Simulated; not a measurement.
# Hf2TiN3: properties of a relaxed candidate, part 3 of 3

The task, for Hf2TiN3: see whether it has a gap, which orbitals make up the states near it and how charge is shared, tighten the relaxation, test it by its phonons and get its elastic tensor.

DFT PBE, scalar-relativistic, plane waves, PAW. Earlier steps stand in the parts before.

**6. Strained cells: the elastic tensor**

File input.yaml:

```yaml
crystal:
  lattice:
    - [5.3597652742, 2.89e-08, 0.0]
    - [-2.6798826621, 4.6416928713, 0.0]
    - [0.0, 0.0, 5.3625385645]
  atoms:
    - { symbol: Hf, position: [0.0, 0.0, 0.5] }
    - { symbol: Hf, position: [0.335465296, 0.335465296, 0.0] }
    - { symbol: Hf, position: [0.0, 0.664534704, 0.0] }
    - { symbol: Hf, position: [0.664534704, 0.0, 0.0] }
    - { symbol: Ti, position: [0.6666666667, 0.3333333333, 0.5] }
    - { symbol: Ti, position: [0.3333333333, 0.6666666667, 0.5] }
    - { symbol: "N", position: [0.3375237703, 0.0, 0.7442179891] }
    - { symbol: "N", position: [0.0, 0.3375237703, 0.7442179891] }
    - { symbol: "N", position: [0.6624762297, 0.6624762297, 0.7442179891] }
    - { symbol: "N", position: [0.3375237703, 0.0, 0.2557820109] }
    - { symbol: "N", position: [0.0, 0.3375237703, 0.2557820109] }
    - { symbol: "N", position: [0.6624762297, 0.6624762297, 0.2557820109] }
basis:
  ecutwfc: 420
kpoints:
  mp_grid: { grid: [12, 12, 8] }
hamiltonian:
  xc: pbe
scf:
  occupations: { method: fermi_dirac, width: 0.15 }
output:
  forces: true
  stress: true
  eigenvalues: true
elastic:
  mode: relaxed_ion
  amplitude: 0.005
  stencil: two_point
```

The run is started by

```
dft run input.yaml --threads 4 --pin off --max-ram 8192MiB --backend cpu --events-out ev --progress --plain --runs-dir out
```

What it wrote:

```text
Warning: RAYON_NUM_THREADS=4 ignored (pool sized by the plan → 4); use --threads N
band count auto-derived: 101 (N_el = 158.0; filled up to band 79; 95 by the electrons, moments and atoms)
Engine: dft, aarch64-unknown-linux-gnu
Pseudopotentials: kind: paw
Pseudopotential: Hf, paw, valence charge 26, recommended cutoff 420 eV (normal), Hf.paw
Pseudopotential: Ti, paw, valence charge 12, recommended cutoff 420 eV (normal), Ti.paw
Pseudopotential: N, paw, valence charge 5, recommended cutoff 420 eV (normal), N.paw
Functional definition: PBE
  parameter kappa = 0.804
  parameter beta = 0.06672455060314922
  exchange = pbe_x(kappa = kappa, mu = beta*pi^2/3)
  correlation = pbe_c(beta = beta)
Crystal: 12 atoms, lattice volume = 133.411 Å³
Basis set: ecut = 420 eV, 2591 PW (Γ), exchange–correlation on 80×80×80 points (8 copies of the dense FFT grid, shifted against one another)
Bands: 101, of which v1, the nominal top of the filled ones, is band 79 counted from 1 (78 counted from 0)
Symmetry: 12 space group operations
Space group: P-62m (ITA 189), of the structure as read, at distance tolerance 5.1e-5 Å
k-points: 95 of 1152 (time reversal used)
Non-local potential: Hf, projectors of the file, l = 0: 3, l = 1: 2, l = 2: 2, l = 3: 3
Non-local potential: Ti, projectors of the file, l = 0: 3, l = 1: 2, l = 2: 3, l = 3: 1
Non-local potential: N, projectors of the file, l = 0: 2, l = 1: 2, l = 2: 1
PAW form: soft (Blöchl's): semilocal exchange-correlation on the pseudo side does not see the compensation charge
PAW one-centre angular grid: Hf, 590 points (default); XC on 64 Gauss nodes
PAW one-centre angular grid: Ti, 590 points (default); XC on 64 Gauss nodes
PAW one-centre angular grid: N, 110 points (default); XC on 64 Gauss nodes
Initial density: superposition of atomic densities (neutral atoms: chi_scale 0, normalization atom), corrected by the library's trained network
Initial wavefunctions: pseudopotential atomic-orbital guess
Functional: x = pbe(κ = 0.804, μ = 0.2195149727645171), c = pbe(β = 0.06672455060314922)
SCF iter   1: F=—  HF=-70208.147927 eV  |F-HF|=—  |Δ(HF+E_count)|=         —  Δρ=7.54e-3  dr2=1.75e-1  ethr=1.77e-3  ⟨swp⟩=4.9  Hψ=29746  notcnv=0  defer=22
preconditioner: auto → Kerker (q_TF=auto, 2.806 Å⁻¹)  [metal: Δε(μ)=0.018 eV  Ē_g=18.262 eV  σ=0.150 eV  W_gap=0.03  n_scr=58 (ndim 8)  ℏωp=38.8 eV  f_vac=0.000  D(μ)=3.41/eV (n_scr^D=20)]
SCF iter   2: F=—  HF=-70208.134196 eV  |F-HF|=—  |Δ(HF+E_count)|=   1.37e-2  Δρ=3.91e-3  dr2=5.37e-2  ethr=1.11e-4  ⟨swp⟩=1.0  Hψ=11115  notcnv=0  defer=23
SCF iter   3: F=—  HF=-70208.128770 eV  |F-HF|=—  |Δ(HF+E_count)|=   5.43e-3  Δρ=7.64e-4  dr2=1.89e-3  ethr=3.40e-5  ⟨swp⟩=2.3  Hψ=12654  notcnv=0  defer=23
SCF iter   4: F=—  HF=-70208.128222 eV  |F-HF|=—  |Δ(HF+E_count)|=   5.48e-4  Δρ=4.69e-4  dr2=2.31e-4  ethr=1.20e-6  ⟨swp⟩=2.0  Hψ=16589  notcnv=0  defer=23
SCF iter   5: F=—  HF=-70208.128102 eV  |F-HF|=—  |Δ(HF+E_count)|=   1.19e-4  Δρ=1.92e-4  dr2=4.30e-5  ethr=1.46e-7  ⟨swp⟩=2.1  Hψ=14868  notcnv=0  defer=23
SCF iter   6: F=—  HF=-70208.128070 eV  |F-HF|=—  |Δ(HF+E_count)|=   3.23e-5  Δρ=3.75e-5  dr2=2.21e-6  ethr=2.72e-8  ⟨swp⟩=2.1  Hψ=11876  notcnv=0  defer=23
SCF iter   7: F=—  HF=-70208.128077 eV  |F-HF|=—  |Δ(HF+E_count)|=   7.46e-6  Δρ=9.89e-6  dr2=1.53e-7  ethr=1.40e-9  ⟨swp⟩=2.0  Hψ=16654  notcnv=0  defer=27
SCF iter   8: F=—  HF=-70208.128077 eV  |F-HF|=—  |Δ(HF+E_count)|=   3.95e-8  Δρ=4.53e-6  dr2=2.97e-8  ethr=9.68e-11  ⟨swp⟩=3.0  Hψ=17362  notcnv=0  defer=27
SCF iter   9: F=—  HF=-70208.128077 eV  |F-HF|=—  |Δ(HF+E_count)|=   5.98e-8  Δρ=1.66e-6  dr2=3.27e-9  ethr=1.88e-11  ⟨swp⟩=3.0  Hψ=17779  notcnv=0  defer=27
SCF iter  10: F=—  HF=-70208.128077 eV  |F-HF|=—  |Δ(HF+E_count)|=   1.40e-9  Δρ=5.76e-7  dr2=4.90e-10  ethr=2.07e-12  ⟨swp⟩=2.0  Hψ=16913  notcnv=0  defer=27
SCF iter  11: F=—  HF=-70208.128077 eV  |F-HF|=—  |Δ(HF+E_count)|=  8.73e-11  Δρ=1.49e-7  dr2=3.95e-11  ethr=3.10e-13 (applied; sched 1.00e-12)  ⟨swp⟩=2.0  Hψ=16610  notcnv=0  defer=72
SCF iter  12: F=—  HF=-70208.128077 eV  |F-HF|=—  |Δ(HF+E_count)|=    0.00e0  Δρ=3.79e-8  dr2=2.84e-12  ethr=2.50e-14 (applied; sched 1.00e-12)  ⟨swp⟩=2.0  Hψ=16661  notcnv=0  defer=192
SCF iter  13: F=—  HF=-70208.128077 eV  |F-HF|=—  |Δ(HF+E_count)|=    0.00e0  Δρ=1.32e-8  dr2=4.56e-13  ethr=1.80e-15 (applied; sched 1.00e-12)  ⟨swp⟩=2.0  Hψ=16884  notcnv=0  defer=192
SCF iter  14: F=-70208.128077 eV  HF=-70208.128077 eV  |F-HF|=0.00e0  |Δ(HF+E_count)|=    0.00e0  Δρ=3.63e-9  dr2=2.18e-14  ethr=1.00e-12  ⟨swp⟩=9.2  Hψ=39471  notcnv=0
SCF 1 converged in 14 iterations: F = -70208.128077 eV  dr2 = 2.18e-14
Crystal: 12 atoms, lattice volume = 132.744 Å³
Basis set: ecut = 420 eV, 2571 PW (Γ), exchange–correlation on 80×80×80 points (8 copies of the dense FFT grid, shifted against one another)
Symmetry: 2 space group operations
k-points: 370 of 1152 (time reversal used)
Initial density: handed on by an earlier stage of this run
Initial wavefunctions: pseudopotential atomic-orbital guess (no wavefunctions were taken with the density)
iter 1 solved again at ethr=1.67e-4 eV; its pass at ethr=3.10e-3 eV (dr2=2.63e-1 eV) is discarded
SCF iter   1: F=—  HF=-70208.245041 eV  |F-HF|=—  |Δ(HF+E_count)|=         —  Δρ=1.93e-2  dr2=2.64e-1  ethr=1.67e-4  ⟨swp⟩=1.3  Hψ=154150  notcnv=0
preconditioner: auto → Kerker (q_TF=auto, 2.809 Å⁻¹)  [metal: Δε(μ)=0.010 eV  Ē_g=18.128 eV  σ=0.150 eV  W_gap=0.02  n_scr=58 (ndim 8)  ℏωp=38.9 eV  f_vac=0.000  D(μ)=3.46/eV (n_scr^D=20)]
SCF iter   2: F=—  HF=-70208.155957 eV  |F-HF|=—  |Δ(HF+E_count)|=   8.91e-2  Δρ=9.25e-3  dr2=6.55e-2  ethr=1.67e-4  ⟨swp⟩=2.0  Hψ=58830  notcnv=0
SCF iter   3: F=—  HF=-70208.129114 eV  |F-HF|=—  |Δ(HF+E_count)|=   2.68e-2  Δρ=2.48e-3  dr2=7.24e-3  ethr=4.15e-5  ⟨swp⟩=2.0  Hψ=66401  notcnv=0
SCF iter   4: F=—  HF=-70208.122003 eV  |F-HF|=—  |Δ(HF+E_count)|=   7.11e-3  Δρ=8.50e-4  dr2=7.48e-4  ethr=4.58e-6  ⟨swp⟩=2.0  Hψ=66767  notcnv=0
SCF iter   5: F=—  HF=-70208.122786 eV  |F-HF|=—  |Δ(HF+E_count)|=   7.83e-4  Δρ=2.05e-4  dr2=5.95e-5  ethr=4.73e-7  ⟨swp⟩=2.0  Hψ=66823  notcnv=0
SCF iter   6: F=—  HF=-70208.122729 eV  |F-HF|=—  |Δ(HF+E_count)|=   5.77e-5  Δρ=5.12e-5  dr2=4.29e-6  ethr=3.76e-8  ⟨swp⟩=2.0  Hψ=66426  notcnv=0
SCF iter   7: F=—  HF=-70208.122733 eV  |F-HF|=—  |Δ(HF+E_count)|=   4.89e-6  Δρ=2.15e-5  dr2=8.38e-7  ethr=2.71e-9  ⟨swp⟩=2.0  Hψ=66699  notcnv=0
SCF iter   8: F=—  HF=-70208.122733 eV  |F-HF|=—  |Δ(HF+E_count)|=   3.49e-7  Δρ=1.23e-5  dr2=2.81e-7  ethr=5.30e-10  ⟨swp⟩=2.4  Hψ=67196  notcnv=0
SCF iter   9: F=—  HF=-70208.122733 eV  |F-HF|=—  |Δ(HF+E_count)|=   2.33e-7  Δρ=5.35e-6  dr2=6.48e-8  ethr=1.78e-10  ⟨swp⟩=2.0  Hψ=59224  notcnv=0
SCF iter  10: F=—  HF=-70208.122733 eV  |F-HF|=—  |Δ(HF+E_count)|=   3.69e-8  Δρ=1.48e-6  dr2=7.43e-9  ethr=4.10e-11  ⟨swp⟩=2.0  Hψ=66491  notcnv=0
SCF iter  11: F=—  HF=-70208.122733 eV  |F-HF|=—  |Δ(HF+E_count)|=   2.66e-9  Δρ=4.15e-7  dr2=4.93e-10  ethr=4.70e-12  ⟨swp⟩=2.0  Hψ=58673  notcnv=0
SCF iter  12: F=—  HF=-70208.122733 eV  |F-HF|=—  |Δ(HF+E_count)|=  2.76e-10  Δρ=2.42e-7  dr2=1.25e-10  ethr=3.12e-13 (applied; sched 1.00e-12)  ⟨swp⟩=2.8  Hψ=66410  notcnv=0
SCF iter  13: F=—  HF=-70208.122733 eV  |F-HF|=—  |Δ(HF+E_count)|=  5.82e-11  Δρ=9.39e-8  dr2=1.57e-11  ethr=7.90e-14 (applied; sched 1.00e-12)  ⟨swp⟩=2.0  Hψ=57442  notcnv=0  defer=18
SCF iter  14: F=—  HF=-70208.122733 eV  |F-HF|=—  |Δ(HF+E_count)|=    0.00e0  Δρ=2.50e-8  dr2=1.10e-12  ethr=9.91e-15 (applied; sched 1.00e-12)  ⟨swp⟩=2.0  Hψ=65200  notcnv=0  defer=20
SCF iter  15: F=—  HF=-70208.122733 eV  |F-HF|=—  |Δ(HF+E_count)|=    0.00e0  Δρ=1.37e-8  dr2=2.50e-13  ethr=6.94e-16 (applied; sched 1.00e-12)  ⟨swp⟩=2.0  Hψ=67155  notcnv=0  defer=21
SCF iter  16: F=-70208.122733 eV  HF=-70208.122733 eV  |F-HF|=2.91e-11  |Δ(HF+E_count)|=  2.91e-11  Δρ=3.90e-9  dr2=3.30e-14  ethr=1.00e-12  ⟨swp⟩=5.0  Hψ=139952  notcnv=0
SCF 2 converged in 16 iterations: F = -70208.122733 eV  dr2 = 3.30e-14
relax step   1: F+E_penalty+E_count = -70208.12273279 eV  Δ(F+E_penalty+E_count) = +0.000e0 eV  max|allowed force component| = 2.028e-2 eV/Å  Δτ_max = 0.0000 Å  (16 SCF iters, accepted)
Initial wavefunctions: those handed on with the density
iter 1 solved again at ethr=9.82e-8 eV; its pass at ethr=3.10e-3 eV (dr2=1.55e-4 eV) is discarded
SCF iter   1: F=—  HF=-70208.122879 eV  |F-HF|=—  |Δ(HF+E_count)|=         —  Δρ=2.48e-4  dr2=1.50e-4  ethr=9.82e-8  ⟨swp⟩=1.1  Hψ=108768  notcnv=0  defer=2
preconditioner: auto → Kerker (q_TF=auto, 2.809 Å⁻¹)  [metal: Δε(μ)=0.005 eV  Ē_g=18.291 eV  σ=0.150 eV  W_gap=0.01  n_scr=58 (ndim 8)  ℏωp=38.9 eV  f_vac=0.000  D(μ)=3.50/eV (n_scr^D=20)]
SCF iter   2: F=—  HF=-70208.122861 eV  |F-HF|=—  |Δ(HF+E_count)|=   1.76e-5  Δρ=1.39e-4  dr2=5.68e-5  ethr=9.50e-8  ⟨swp⟩=1.0  Hψ=36562  notcnv=0  defer=2
SCF iter   3: F=—  HF=-70208.122815 eV  |F-HF|=—  |Δ(HF+E_count)|=   4.59e-5  Δρ=2.18e-5  dr2=1.53e-6  ethr=3.60e-8  ⟨swp⟩=2.0  Hψ=43641  notcnv=0  defer=2
SCF iter   4: F=—  HF=-70208.122810 eV  |F-HF|=—  |Δ(HF+E_count)|=   5.11e-6  Δρ=9.90e-6  dr2=2.17e-7  ethr=9.69e-10  ⟨swp⟩=2.0  Hψ=58514  notcnv=0  defer=2
SCF iter   5: F=—  HF=-70208.122810 eV  |F-HF|=—  |Δ(HF+E_count)|=   1.43e-7  Δρ=5.07e-6  dr2=5.97e-8  ethr=1.37e-10  ⟨swp⟩=2.0  Hψ=65844  notcnv=0  defer=2
SCF iter   6: F=—  HF=-70208.122810 eV  |F-HF|=—  |Δ(HF+E_count)|=   1.82e-8  Δρ=1.82e-6  dr2=9.16e-9  ethr=3.78e-11  ⟨swp⟩=2.0  Hψ=54799  notcnv=0  defer=2
SCF iter   7: F=—  HF=-70208.122810 eV  |F-HF|=—  |Δ(HF+E_count)|=   1.76e-9  Δρ=4.18e-7  dr2=6.20e-10  ethr=5.80e-12  ⟨swp⟩=2.0  Hψ=47372  notcnv=0  defer=2
SCF iter   8: F=—  HF=-70208.122810 eV  |F-HF|=—  |Δ(HF+E_count)|=  4.37e-11  Δρ=2.35e-7  dr2=1.01e-10  ethr=3.92e-13 (applied; sched 1.00e-12)  ⟨swp⟩=2.7  Hψ=65843  notcnv=0  defer=2
SCF iter   9: F=—  HF=-70208.122810 eV  |F-HF|=—  |Δ(HF+E_count)|=  1.02e-10  Δρ=1.09e-7  dr2=2.45e-11  ethr=6.39e-14 (applied; sched 1.00e-12)  ⟨swp⟩=3.0  Hψ=67223  notcnv=0  defer=59
SCF iter  10: F=—  HF=-70208.122810 eV  |F-HF|=—  |Δ(HF+E_count)|=    0.00e0  Δρ=2.92e-8  dr2=2.20e-12  ethr=1.55e-14 (applied; sched 1.00e-12)  ⟨swp⟩=2.9  Hψ=71154  notcnv=0  defer=808
SCF iter  11: F=—  HF=-70208.122810 eV  |F-HF|=—  |Δ(HF+E_count)|=  1.46e-11  Δρ=9.48e-9  dr2=1.73e-13  ethr=1.39e-15 (applied; sched 1.00e-12)  ⟨swp⟩=2.0  Hψ=47834  notcnv=0  defer=808
SCF iter  12: F=-70208.122810 eV  HF=-70208.122810 eV  |F-HF|=0.00e0  |Δ(HF+E_count)|=  1.46e-11  Δρ=3.45e-9  dr2=2.11e-14  ethr=1.00e-12  ⟨swp⟩=4.7  Hψ=131875  notcnv=0
SCF 3 converged in 12 iterations: F = -70208.122810 eV  dr2 = 2.11e-14
relax step   2: F+E_penalty+E_count = -70208.12281020 eV  Δ(F+E_penalty+E_count) = -7.741e-5 eV  max|allowed force component| = 1.099e-2 eV/Å  Δτ_max = 0.0013 Å  (12 SCF iters, accepted)
SCF iter   1: F=—  HF=-70208.122863 eV  |F-HF|=—  |Δ(HF+E_count)|=         —  Δρ=6.54e-5  dr2=3.43e-6  ethr=1.48e-7  ⟨swp⟩=4.7  Hψ=72756  notcnv=0  defer=2
SCF iter   2: F=—  HF=-70208.122825 eV  |F-HF|=—  |Δ(HF+E_count)|=   3.74e-5  Δρ=3.63e-5  dr2=1.23e-6  ethr=2.17e-9  ⟨swp⟩=1.6  Hψ=44503  notcnv=0  defer=2
SCF iter   3: F=—  HF=-70208.122825 eV  |F-HF|=—  |Δ(HF+E_count)|=   2.41e-7  Δρ=4.30e-6  dr2=3.76e-8  ethr=7.77e-10  ⟨swp⟩=2.0  Hψ=51363  notcnv=0  defer=2
SCF iter   4: F=—  HF=-70208.122825 eV  |F-HF|=—  |Δ(HF+E_count)|=   1.85e-9  Δρ=2.32e-6  dr2=7.73e-9  ethr=2.38e-11  ⟨swp⟩=2.0  Hψ=66191  notcnv=0  defer=2
SCF iter   5: F=—  HF=-70208.122825 eV  |F-HF|=—  |Δ(HF+E_count)|=   7.25e-9  Δρ=1.07e-6  dr2=1.68e-9  ethr=4.89e-12  ⟨swp⟩=2.0  Hψ=65845  notcnv=0  defer=2
SCF iter   6: F=—  HF=-70208.122825 eV  |F-HF|=—  |Δ(HF+E_count)|=  2.62e-10  Δρ=2.56e-7  dr2=1.30e-10  ethr=1.06e-12  ⟨swp⟩=2.4  Hψ=51843  notcnv=0  defer=2
SCF iter   7: F=—  HF=-70208.122825 eV  |F-HF|=—  |Δ(HF+E_count)|=  4.37e-11  Δρ=7.05e-8  dr2=8.16e-12  ethr=8.21e-14 (applied; sched 1.00e-12)  ⟨swp⟩=2.1  Hψ=52474  notcnv=0  defer=31
SCF iter   8: F=—  HF=-70208.122825 eV  |F-HF|=—  |Δ(HF+E_count)|=  4.37e-11  Δρ=4.38e-8  dr2=2.77e-12  ethr=5.16e-15 (applied; sched 1.00e-12)  ⟨swp⟩=3.0  Hψ=67606  notcnv=0  defer=804
SCF iter   9: F=—  HF=-70208.122825 eV  |F-HF|=—  |Δ(HF+E_count)|=  2.91e-11  Δρ=1.82e-8  dr2=5.97e-13  ethr=1.76e-15 (applied; sched 1.00e-12)  ⟨swp⟩=2.5  Hψ=64388  notcnv=0  defer=804
SCF iter  10: F=-70208.122825 eV  HF=-70208.122825 eV  |F-HF|=0.00e0  |Δ(HF+E_count)|=    0.00e0  Δρ=4.76e-9  dr2=4.94e-14  ethr=1.00e-12  ⟨swp⟩=3.6  Hψ=160808  notcnv=0
SCF 4 converged in 10 iterations: F = -70208.122825 eV  dr2 = 4.94e-14
relax step   3: F+E_penalty+E_count = -70208.12282517 eV  Δ(F+E_penalty+E_count) = -1.497e-5 eV  max|allowed force component| = 9.002e-3 eV/Å  Δτ_max = 0.0005 Å  (10 SCF iters, accepted)
[... 12 lines left out ...]
relax step   4: F+E_penalty+E_count = -70208.12282843 eV  Δ(F+E_penalty+E_count) = -3.258e-6 eV  max|allowed force component| = 7.111e-3 eV/Å  Δτ_max = 0.0007 Å  (11 SCF iters, accepted)
SCF iter   1: F=—  HF=-70208.122865 eV  |F-HF|=—  |Δ(HF+E_count)|=         —  Δρ=3.94e-5  dr2=2.44e-6  ethr=1.06e-8  ⟨swp⟩=4.7  Hψ=87980  notcnv=0  defer=2
SCF iter   2: F=—  HF=-70208.122831 eV  |F-HF|=—  |Δ(HF+E_count)|=   3.38e-5  Δρ=2.11e-5  dr2=9.46e-7  ethr=1.55e-9  ⟨swp⟩=1.0  Hψ=43290  notcnv=0  defer=2
SCF iter   3: F=—  HF=-70208.122831 eV  |F-HF|=—  |Δ(HF+E_count)|=   2.52e-7  Δρ=3.97e-6  dr2=5.66e-8  ethr=5.99e-10  ⟨swp⟩=2.0  Hψ=46265  notcnv=0  defer=2
SCF iter   4: F=—  HF=-70208.122831 eV  |F-HF|=—  |Δ(HF+E_count)|=   1.71e-8  Δρ=1.25e-6  dr2=2.38e-9  ethr=3.58e-11  ⟨swp⟩=2.0  Hψ=52639  notcnv=0  defer=2
SCF iter   5: F=—  HF=-70208.122831 eV  |F-HF|=—  |Δ(HF+E_count)|=  4.37e-11  Δρ=4.92e-7  dr2=3.56e-10  ethr=1.50e-12  ⟨swp⟩=2.0  Hψ=65091  notcnv=0  defer=2
SCF iter   6: F=—  HF=-70208.122831 eV  |F-HF|=—  |Δ(HF+E_count)|=  4.22e-10  Δρ=2.41e-7  dr2=1.05e-10  ethr=2.25e-13 (applied; sched 1.00e-12)  ⟨swp⟩=3.0  Hψ=68478  notcnv=0  defer=19
SCF iter   7: F=—  HF=-70208.122831 eV  |F-HF|=—  |Δ(HF+E_count)|=    0.00e0  Δρ=8.64e-8  dr2=1.91e-11  ethr=6.63e-14 (applied; sched 1.00e-12)  ⟨swp⟩=2.0  Hψ=64668  notcnv=0  defer=36
SCF iter   8: F=—  HF=-70208.122831 eV  |F-HF|=—  |Δ(HF+E_count)|=    0.00e0  Δρ=2.26e-8  dr2=1.33e-12  ethr=1.21e-14 (applied; sched 1.00e-12)  ⟨swp⟩=2.0  Hψ=44306  notcnv=0  defer=804
SCF iter   9: F=—  HF=-70208.122831 eV  |F-HF|=—  |Δ(HF+E_count)|=    0.00e0  Δρ=9.62e-9  dr2=1.41e-13  ethr=8.41e-16 (applied; sched 1.00e-12)  ⟨swp⟩=2.0  Hψ=63880  notcnv=0  defer=808
SCF iter  10: F=-70208.122831 eV  HF=-70208.122831 eV  |F-HF|=0.00e0  |Δ(HF+E_count)|=  2.91e-11  Δρ=4.63e-9  dr2=3.26e-14  ethr=1.00e-12  ⟨swp⟩=5.0  Hψ=139020  notcnv=0
SCF 6 converged in 10 iterations: F = -70208.122831 eV  dr2 = 3.26e-14
relax step   5: F+E_penalty+E_count = -70208.12283096 eV  Δ(F+E_penalty+E_count) = -2.530e-6 eV  max|allowed force component| = 3.967e-4 eV/Å  Δτ_max = 0.0002 Å  (10 SCF iters, accepted)
```

Wall time 16 min (4 threads of Arm Neoverse V2, shared host).

Time ran out before the run ended; nothing from it is used below.

**7. What came out**

The summary covers parts 1 to 3.

| quantity | value |
| --- | --- |
| gap | none (metal) |
| states at the Fermi level | 3.29 per eV per cell |

In words: There is no gap at this level. Of the projected weight within 0.25 eV of the Fermi level, the largest part is Hf 5d (45 %) and Ti 3d (37 %). These runs have no spin-orbit coupling; with Hf it would split and shift bands.
